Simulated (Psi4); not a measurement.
# B2PLYP/def2-TZVP (density fitting, density fitting for correlation, sweep point 8) run of GaH3F− ([GaFH3]-)

Aim: the vertical electron affinity of GaH3F− ([GaFH3]-) at B2PLYP/def2-TZVP (density fitting, density fitting for correlation, sweep point 8), from 2 runs. 

The calculation is run with Psi4 1.11.

4 further runs of the same task are left out: 4 for a known fault of the program.

### Step 1. The molecule

The species is GaH3F− (5 atoms), meant as a singlet with charge -1. As SMILES, `[H][Ga-]([H])([H])[F]`. Geometry: a GFN2-xTB relaxation, a rough one for these elements and not checked as a minimum.

Bond lengths: Ga1–F2 1.780 Å, Ga1–H3 1.555 Å, Ga1–H4 1.553 Å, Ga1–H5 1.555 Å. Angles: F2–Ga1–H3 106.3°, F2–Ga1–H4 106.5°, F2–Ga1–H5 106.5°, H3–Ga1–H4 112.2°, H3–Ga1–H5 112.4°, H4–Ga1–H5 112.4°.

### Step 2. A single-point energy at B2PLYP/def2-TZVP (density fitting, density fitting for correlation, sweep point 8)

Input file input.dat:

```
memory 1.6 GB

molecule {
  -1 1
  Ga    -0.001630     0.000950    -0.092090
  F      0.012090    -0.018880     1.687450
  H      1.487040     0.011700    -0.540050
  H     -0.751680     1.294240    -0.514180
  H     -0.745820    -1.288010    -0.541120
  symmetry c1
}

set basis def2-TZVP
set puream true
set scf_type df
set dft_radial_points 99
set dft_spherical_points 590
set num_frozen_docc 10

result = energy('b2plyp')
print_variables()
```

On the command line:

```bash
psi4 input.dat output.dat -n 1
```

output.dat:

```text
[...]
  Running in c1 symmetry.
[...]
  Nuclear repulsion =  120.580453360537604
[...]
  Multiplicity = 1
[...]
  Nalpha       = 22
  Nbeta        = 22
[...]
    Number of basis functions: 97
[...]
   @DF-RKS iter   1: -2023.89095117571082   -1.67976e+00   3.38508e-02 ADIIS/DIIS
[...]
   @DF-RKS iter   9: -2026.02105595306489   -1.26120e-07   7.51067e-07 DIIS
[...]
    Orbital Energies [Eh]
    ---------------------
    Doubly Occupied:
       1A   -374.915447     2A    -46.591995     3A    -41.166352
       4A    -41.166348     5A    -41.166251     6A    -25.056014
       7A     -5.613621     8A     -3.818143     9A     -3.817263
      10A     -3.817253    11A     -1.047518    12A     -0.731978
      13A     -0.731957    14A     -0.728602    15A     -0.726728
      16A     -0.726712    17A     -0.329441    18A     -0.243564
      19A     -0.243555    20A     -0.220802    21A     -0.123999
      22A     -0.123765
[...]
  @DF-RKS Final Energy: -2026.02105595306489
   => Energetics <=
    Nuclear Repulsion Energy =            120.5804533605376037
    One-Electron Energy =               -3077.7042108252521757
    Two-Electron Energy =                 972.5131207350872273
    DFT Exchange-Correlation Energy =     -41.4104192234373087
    Empirical Dispersion Energy =           0.0000000000000000
    VV10 Nonlocal Energy =                  0.0000000000000000
    Total Energy =                      -2026.0210559530646606
[...]
 Multipole Moments:
 ------------------------------------------------------------------------------------
     Multipole            Electronic (a.u.)      Nuclear  (a.u.)        Total (a.u.)
 ------------------------------------------------------------------------------------
 L = 1.  Multiply by 2.5417464519 to convert [e a0] to [Debye]
 Dipole X            :          0.0000188           -0.0050553           -0.0050365
 Dipole Y            :         -0.0123505            0.0142607            0.0019102
 Dipole Z            :          1.1162736           -1.2459248           -0.1296512
 Magnitude           :                                                    0.1297631
[...]
```

Run time: 27 s. Hardware: 1 thread of AMD EPYC, shared host; peak memory 0.9 GiB.

### Step 3. Doublet [GaH3F]2− at the same level

Input file fgah3.in:

```
memory 1600 mb

molecule system {
  -2 2
  Ga    -0.001630     0.000950    -0.092090
  F      0.012090    -0.018880     1.687450
  H      1.487040     0.011700    -0.540050
  H     -0.751680     1.294240    -0.514180
  H     -0.745820    -1.288010    -0.541120
  symmetry c1
}

set {
  basis def2-TZVP
  reference uks
  puream true
  scf_type df
  dft_radial_points 99
  dft_spherical_points 590
  num_frozen_docc 10
  maxiter 150
}

energy_value = energy('b2plyp')
```

On the command line:

```bash
psi4 fgah3.in fgah3.out -n 1
```

fgah3.out:

```text
[...]
  Running in c1 symmetry.
[...]
  Nuclear repulsion =  120.580453360537604
[...]
  Multiplicity = 2
[...]
  Nalpha       = 23
  Nbeta        = 22
[...]
    Number of basis functions: 97
[...]
   @DF-UKS iter   1: -2023.10682846548002   -8.95635e-01   3.53909e-02 DIIS/ADIIS
[...]
   @DF-UKS iter  11: -2025.73568046255900   -9.06678e-08   4.46807e-07 DIIS
[...]
   @S^2 Observed:                7.524676046E-01
[...]
    Orbital Energies [Eh]
    ---------------------
    Alpha Occupied:
       1A   -374.706743     2A    -46.382541     3A    -40.957170
       4A    -40.957166     5A    -40.956698     6A    -24.853479
       7A     -5.404930     8A     -3.609280     9A     -3.609271
      10A     -3.608648    11A     -0.848569    12A     -0.523514
      13A     -0.523487    14A     -0.521299    15A     -0.518245
      16A     -0.518236    17A     -0.129452    18A     -0.043347
      19A     -0.043337    20A     -0.024883    21A      0.073075
      22A      0.073270    23A      0.321537
    Alpha Virtual:
      24A      0.454416    25A      0.454596    26A      0.509770
[...]
  @DF-UKS Final Energy: -2025.73568046255900
   => Energetics <=
    Nuclear Repulsion Energy =            120.5804533605376037
    One-Electron Energy =               -3086.4643671836197427
    Two-Electron Energy =                 981.6323998514184268
    DFT Exchange-Correlation Energy =     -41.4841664908949710
    Empirical Dispersion Energy =           0.0000000000000000
    VV10 Nonlocal Energy =                  0.0000000000000000
    Total Energy =                      -2025.7356804625587756
[...]
 Multipole Moments:
 ------------------------------------------------------------------------------------
     Multipole            Electronic (a.u.)      Nuclear  (a.u.)        Total (a.u.)
 ------------------------------------------------------------------------------------
 L = 1.  Multiply by 2.5417464519 to convert [e a0] to [Debye]
 Dipole X            :          0.0096860           -0.0050553            0.0046307
 Dipole Y            :         -0.0228462            0.0142607           -0.0085855
 Dipole Z            :          2.0230444           -1.2459248            0.7771196
 Magnitude           :                                                    0.7771808
[...]
```

Wall time 50 s (1 thread of AMD EPYC, shared host); peak memory 0.9 GiB.

### Step 4. Summary of results

Level: B2PLYP/def2-TZVP (density fitting, density fitting for correlation, sweep point 8), 10 core orbitals frozen.

| quantity | value |
| --- | --- |
| singlet GaH3F−: total energy | -2026.18807 Eh |
| singlet GaH3F−: HOMO energy (SCF part's orbitals) | -3.37 eV |
| singlet GaH3F−: LUMO energy (SCF part's orbitals) | 6.82 eV |
| singlet GaH3F−: HOMO–LUMO gap (to an unbound level, set by the basis) | 10.18 eV |
| doublet [GaH3F]2−: total energy | -2025.90867 Eh |
| doublet [GaH3F]2−: HOMO energy (SCF part's orbitals) (highest over α and β) | 8.75 eV |
| doublet [GaH3F]2−: LUMO energy (SCF part's orbitals) (lowest over α and β) | 12.01 eV |
| doublet [GaH3F]2−: ⟨S²⟩ | 0.752 |
| vertical electron affinity (to the doublet dianion) | -7.603 eV |

In words: The dianion lies 7.60 eV (734 kJ/mol) above the anion: the electron isn't bound at this level, and such a value depends on the basis. Without diffuse functions anions come out too high. The HOMO (doublet [GaH3F]2−) lies at positive energy, 8.75 eV; only total energies tell whether the electron is bound.
